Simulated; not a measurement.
**Li on GdIn (100)**

This session takes GdIn and sets out to cut and relax a (100) slab, then find where and how strongly Li adsorbs.

Method: DFT PBE+U, scalar-relativistic, plane waves, PAW.

1 further run of the same task is left out (set aside as unsound or not needed).

**1. The structure to begin with**

The structure is cubic, space group Pm-3m (No. 221). The conventional cell has a = 3.811 Å, b = 3.811 Å, c = 3.811 Å, α = 90.00°, β = 90.00°, γ = 90.00°. Gd (site symmetry m-3m) has 8 In at 3.30 Å as nearest neighbours. Around In (site symmetry m-3m) lie 8 Gd at 3.30 Å.

As a file:

```
CELL_PARAMETERS angstrom
3.81144 0.00000 0.00000
0.00000 3.81144 0.00000
0.00000 0.00000 3.81144
ATOMIC_POSITIONS crystal
Gd 0.00000 0.00000 0.00000
In 0.50000 0.50000 0.50000
```

This cell was relaxed beforehand with the same method: volume 27.68 Å³/atom, gap on the mesh none (metal), site moments up to 7.2 μB.

**2. Seeding the f shells in the cell of the plane**

input.yaml reads:

```yaml
crystal:
  lattice:
    - [3.8114448418, 0.0, 0.0]
    - [0.0, 3.8114448418, 0.0]
    - [0.0, 0.0, 3.8114448418]
  atoms:
    - { symbol: Gd, position: [0.0, 0.0, 0.0], spin: 7.94 }
    - { symbol: In, position: [0.5, 0.5, 0.5] }
basis:
  ecutwfc: 420
kpoints:
  mp_grid: { grid: [4, 4, 4] }
hamiltonian:
  xc: pbe
  hubbard: { sites: [{ species: Gd, l: f, u_eff: 6.0 }] }
scf:
  occupations: { method: gaussian, width: 0.1 }
output:
  forces: true
  stress: true
  eigenvalues: true
  hubbard: { sites: [{ species: Gd, l: f }] }
  populations: true
magnetization:
  spin_polarized: true
```

The run is started by

```
dft run input.yaml --threads 4 --pin off --max-ram 10240MiB --backend cpu --events-out ev --progress --plain --runs-dir out
```

What it wrote, cut to the lines that bear on the results:

```text
[...]
SCF converged after 10 iterations
Magnetization: 7.3801 μB (19.1901 up, 11.8099 down)
Absolute magnetization: 7.4411 μB (∫|ρ↑−ρ↓|, with the PAW one-centre terms)
Spin contamination: 0.0155 ħ² per cell (⟨S²⟩ above its minimum at these occupations)
Per-site moments (μB) at R_I (Å): [(7.215601232717037, 1.361583323975309), (-0.01769212178256814, 1.361583323975309)]
Free energy (F): -14930.925346 eV
[...]
E sigma→0 (E₀):  -14930.921770 eV
Entropy (-TS):   -0.007151 eV (-3.576 meV/atom)
Fermi energy:    12.284287 eV
[...]
--- Forces (eV/Å), atoms counted from 1 ---
  atom   1  Gd    -0.00000000     0.00000000     0.00000000
[...]
Occupation matrices written to <dir>
--- Löwdin populations: 2 sites ---
  site symbol       q [e]    m [muB]
     0     Gd     17.5633     7.4128
     1     In     13.4071    -0.0348
  spilling = 0.000954 (of n_electrons = 31.000000)
--- Occupation matrices: 1 shell (run DFT+U table (all-electron-ortho-atomic); ε = 3.66e-4) ---
  Gd0 f_4F: site group Oh (m-3m)
  Gd0 f_4F up     Tr n = 6.9969  λ = 0.999 0.999 0.999 0.999 1.000 1.000 1.000  [xyz 1.00 (A2u 1.00) A2u(1.00) | 6× z3 0.17 (T1u 0.50) T1u(0.50)]
  Gd0 f_4F dn     Tr n = 0.0142  λ = 0.001 0.001 0.001 0.001 0.003 0.003 0.003  [3× z3 0.33 (T1u 1.00) T1u(1.00) | xyz 1.00 (A2u 1.00) A2u(1.00) | 3× z(x2-y2) 0.33 (T2u 1.00) T2u(1.00)]
  Tr n, λ and their labels are of the run-group-symmetrised matrices; stabiliser: 48 of 96 elements of G0×{1,Θ} (closed), max defect 3.8e-15 at τ = 7.8e-5
```

Wall time 1.4 s (4 threads of Arm Neoverse V2, shared host); peak memory 0.4 GiB.

This run only sets the occupation of the shells, which the finer runs take over.

**3. Bulk reference on the slab's mesh**

input.yaml, as its differences from that of step 2:

```diff
@@ -11,3 +11,3 @@
 kpoints:
-  mp_grid: { grid: [4, 4, 4] }
+  mp_grid: { grid: [7, 7, 7] }
 hamiltonian:
@@ -17,2 +17,3 @@
   occupations: { method: gaussian, width: 0.1 }
+  lower_state_search: "off"
 output:
@@ -25 +26,7 @@
   spin_polarized: true
+checkpoint:
+  read: start.run
+  write: ck
+  compress: false
+  write_wavefunctions: false
+  write_every: 100000
```

The run is started by

```
dft run input.yaml --threads 4 --pin off --max-ram 10240MiB --backend cpu --events-out ev --progress --plain --runs-dir out
```

What it wrote, cut to the lines that bear on the results:

```text
Warning: RAYON_NUM_THREADS=4 ignored (pool sized by the plan → 4); use --threads N
Gd: projections on atomic orbitals take those of the free atom [Kr 4d10] 4f7 5s2 5p6 5d1 6s2, of charge +0.00 (hamiltonian.pseudopotentials.projection_atoms); the dataset's partial waves leave at most 2.5e-4 of an orbital's norm unspanned inside its sphere
[...]
  Gd0 f_4F: site group Oh (m-3m)
  Gd0 f_4F up     Tr n = 6.9967  λ = 0.999 0.999 0.999 0.999 1.000 1.000 1.000  [xyz 1.00 (A2u 1.00) A2u(1.00) | 3× z3 0.33 (T1u 1.00) T1u(1.00) | 3× z(x2-y2) 0.33 (T2u 1.00) T2u(1.00)]
  Gd0 f_4F dn     Tr n = 0.0134  λ = 0.001 0.001 0.001 0.002 0.003 0.003 0.003  [3× z3 0.33 (T1u 1.00) T1u(1.00) | xyz 1.00 (A2u 1.00) A2u(1.00) | 3× z(x2-y2) 0.33 (T2u 1.00) T2u(1.00)]
  Tr n, λ and their labels are of the run-group-symmetrised matrices; stabiliser: 48 of 96 elements of G0×{1,Θ} (closed), max defect 3.9e-15 at τ = 2.5e-5
```

Wall time 1.4 s (4 threads of Arm Neoverse V2, shared host); peak memory 0.4 GiB.

start.run is the saved state of the run that this one goes on from.

The bulk reference has the slab's in-plane cell, mesh and smearing. Its energy with the smearing taken to zero: -7465.4421 eV/atom.

**4. The slab**

Planes are indexed in the bulk's conventional cell (Pm-3m (No. 221)), a = 3.811 Å, b = 3.811 Å, c = 3.811 Å, α = 90.00°, β = 90.00°, γ = 90.00°.

A (100) slab, 5.7 Å thick as cut, with 17 Å of vacuum; its outer planes are Gd (top) and In (bottom).

The slab as cut. Its planes from the bottom up:

| plane | atoms per cell | height over the lowest (Å) |
| --- | --- | --- |
| 1 | In | 0.00 |
| 2 | Gd | 1.91 |
| 3 | In | 3.81 |
| 4 | Gd | 5.72 |

[end of part 1 of 4]
